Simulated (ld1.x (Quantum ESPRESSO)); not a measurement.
# An RRKJ potential for Co, from input to tests

Aim: build the potential from the settings below, then test how well it stands in for the atom: other configurations, scattering, ghost states and the plane-wave cutoff that it needs.

Program: ld1.x (Quantum ESPRESSO) 7.5. Reference atom: PBEsol, scalar-relativistic, spherical and spin-unpolarised. All values are calculated.

## (1) The atom and the settings

The settings as typed:

| Item | Value |
| --- | --- |
| element | cobalt (Co, Z = 27) |
| type | norm-conserving RRKJ (Kleinman–Bylander form) |
| frozen core | [Ar] |
| valence charge | 9 |
| reference configuration | 3d7 4s2 4p0 |
| partial waves | 4s (bound): rc 2.25 bohr; 4p (bound, empty): rc 3.10 bohr; 3d (bound): rc 1.75 bohr |
| local potential | the d channel |
| core correction | a·sin(br)/r model core inside 1.35 bohr |

## (2) Generation

Input file Co.in:

```
 &input
   title='Co', zed=27., rel=1, dft='PBESOL', iswitch=3,
   config='[Ar] 3d7 4s2 4p0',
   nld=3, rlderiv=3.35, eminld=-3.0, emaxld=5.0, deld=0.02
 /
 &inputp
   pseudotype=2, tm=.false., rho0=0.005, lloc=2,
   nlcc=.true., rcore=1.35,
   file_pseudopw='Co.UPF', file_wfcaegen='ae.wfc', file_wfcncgen='nc.wfc', file_beta='beta', file_chi='chi'
 /
3
4S  1  0   2.00   0.00  2.25  2.25  0.0
4P  2  1   0.00   0.00  3.10  3.10  0.0
3D  3  2   7.00   0.00  1.75  1.75  0.0
 &test
   configts(1)='3d7 4s2 4p0'
 /
```

Run with:

```console
ld1.x < Co.in > Co.out
```

Output in Co.out (without the banner and most projector matrices):

```text
     Program LD1 v.7.5
     --------------------------- All-electron run ----------------------------

     Co
     scalar relativistic calculation

     atomic number is 27.00
     dft =PBESOL   lsd =0 sic =0 latt =0  beta=0.20 tr2=1.0E-14
     Exchange-correlation= PBESOL
                           (   1   4  10   8   0   0   0)
     mesh =1193 r(mesh) =  99.89935 a.u. xmin = -7.00 dx = 0.01250
     1 Ry =  13.60569312 eV, c = 137.03599908

     n l     nl                  e(Ry)          e(Ha)          e(eV)
     1 0     1S 1( 2.00)      -557.5279      -278.7639     -7585.5535
     2 0     2S 1( 2.00)       -66.0073       -33.0036      -898.0745
     2 1     2P 1( 6.00)       -56.5538       -28.2769      -769.4538
     3 0     3S 1( 2.00)        -7.5070        -3.7535      -102.1374
     3 1     3P 1( 6.00)        -4.8149        -2.4075       -65.5103
     3 2     3D 1( 7.00)        -0.6049        -0.3024        -8.2295
     4 0     4S 1( 2.00)        -0.4034        -0.2017        -5.4889
     4 1     4P 1( 0.00)        -0.0917        -0.0458        -1.2473

     final scf error:  1.3E-15 reached in  29 iterations

     Etot =   -2783.805460 Ry,   -1391.902730 Ha,  -37875.602796 eV

     Ekin =    2819.428734 Ry,    1409.714367 Ha,   38360.282133 eV
     Encl =   -6671.587230 Ry,   -3335.793615 Ha,  -90771.568499 eV
     Eh   =    1184.439232 Ry,     592.219616 Ha,   16115.116720 eV
     Exc  =    -116.086195 Ry,     -58.043098 Ha,   -1579.433151 eV

     normalization and overlap integrals

     s(1S/1S) =  1.000000  <r> =   0.0562  <r2> =    0.0043  r(max) =   0.0366
     s(2S/2S) =  1.000000  <r> =   0.2557  <r2> =    0.0772  r(max) =   0.2131
     s(2P/2P) =  1.000000  <r> =   0.2251  <r2> =    0.0622  r(max) =   0.1723
     s(3S/3S) =  1.000000  <r> =   0.7743  <r2> =    0.6927  r(max) =   0.6648
     s(3P/3P) =  1.000000  <r> =   0.8165  <r2> =    0.7877  r(max) =   0.6816
     s(3D/3D) =  1.000000  <r> =   1.0715  <r2> =    1.5579  r(max) =   0.6648
     s(4S/4S) =  1.000000  <r> =   2.8807  <r2> =    9.6862  r(max) =   2.3202
     s(4P/4P) =  1.000000  <r> =   4.3669  <r2> =   23.2167  r(max) =   3.2113

     ------------------------ End of All-electron run ------------------------

     --------------------- Generating NC pseudopotential ---------------------

      Generating local pot.: lloc=2, matching radius rcloc =   1.7500

      Computing core charge for nlcc:

       r > 1.36 : true rho core
       r < 1.36 : rho core = a sin(br)/r    a=   3.48  b=   2.00

      Integrated core pseudo-charge :   3.01

      Wfc   4S  rcut= 2.235  Estimated cut-off energy=        8.80 Ry
      Using 4 Bessel functions for this wfc, rho(0) = 0.005
      This function has    0 nodes for 0 < r <    2.235

      Wfc   4P  rcut= 3.093  Estimated cut-off energy=       18.10 Ry
      This function has    0 nodes for 0 < r <    3.093

     ------------------- End of pseudopotential generation -------------------

     [... the all-electron block is printed once more ...]


     Computing logarithmic derivative in   3.35494
     Computing logarithmic derivative in   3.35494
     Computing the partial wave expansion
     R is outside the sphere for l=    0 j= 0.00
     R is outside the sphere for l=    1 j= 0.00
       no projector for channel:   2

     ---------------------- Testing the pseudopotential ----------------------

     Co
     scalar relativistic calculation

     atomic number is 27.00   valence charge is  9.00
     dft =PBESOL   lsd =0 sic =0 latt =0  beta=0.20 tr2=1.0E-14
     mesh =1193 r(mesh) =  99.89935 xmin = -7.00 dx = 0.01250

     n l     nl             e AE (Ry)        e PS (Ry)    De AE-PS (Ry)
     3 2     3D   1( 7.00)       -0.60486       -0.60486        0.00000
     1 0     4S   1( 2.00)       -0.40343       -0.40343        0.00000
     2 1     4P   1( 0.00)       -0.09167       -0.09167        0.00000

     eps = 5.7E-15  iter = 26

     Etot =   -2783.805460 Ry,   -1391.902730 Ha,  -37875.602796 eV
     Etotps =   -58.714481 Ry,     -29.357240 Ha,    -798.851205 eV

     Ekin =      77.777781 Ry,      38.888891 Ha,    1058.220625 eV
     Encl =    -174.868782 Ry,     -87.434391 Ha,   -2379.210984 eV
     Ehrt =      52.618231 Ry,      26.309115 Ha,     715.907498 eV
     Ecxc =     -15.006440 Ry,      -7.503220 Ha,    -204.173014 eV
     (Ecc =      -3.068217 Ry,      -1.534108 Ha,     -41.745213 eV)
     Epseu=       0.764729 Ry,       0.382365 Ha,      10.404670 eV

     ---------------------- End of pseudopotential test ----------------------
```

Run time: 2.2 s. Hardware: 1 thread of Intel Xeon 6975P-C, shared host. (Generation and the later configuration tests together.)

Partial waves on a coarse radial grid (AE all-electron, PS pseudo):

| r (bohr) | 4p AE | 4p PS |
| --- | --- | --- |
| 0.155 | 0.0977 | 0.0020 |
| 0.310 | -0.0325 | 0.0082 |
| 0.465 | -0.1468 | 0.0191 |
| 0.620 | -0.1714 | 0.0354 |
| 0.775 | -0.1320 | 0.0578 |
| 0.930 | -0.0617 | 0.0866 |
| 1.085 | 0.0182 | 0.1215 |
| 1.240 | 0.0969 | 0.1617 |
| 1.395 | 0.1692 | 0.2057 |
| 1.550 | 0.2332 | 0.2514 |
| 1.705 | 0.2887 | 0.2967 |
| 1.860 | 0.3359 | 0.3394 |
| 2.015 | 0.3754 | 0.3776 |
| 2.170 | 0.4080 | 0.4102 |
| 2.325 | 0.4344 | 0.4366 |
| 2.480 | 0.4550 | 0.4570 |
| 2.635 | 0.4707 | 0.4720 |
| 2.790 | 0.4819 | 0.4824 |
| 2.945 | 0.4892 | 0.4893 |
| 3.100 | 0.4930 | 0.4930 |
| 3.255 | 0.4937 | 0.4937 |
| 3.410 | 0.4919 | 0.4919 |
| 3.565 | 0.4877 | 0.4877 |
| 3.720 | 0.4817 | 0.4817 |
| 3.875 | 0.4741 | 0.4741 |
| 4.030 | 0.4652 | 0.4652 |

[end of part 1 of 2]
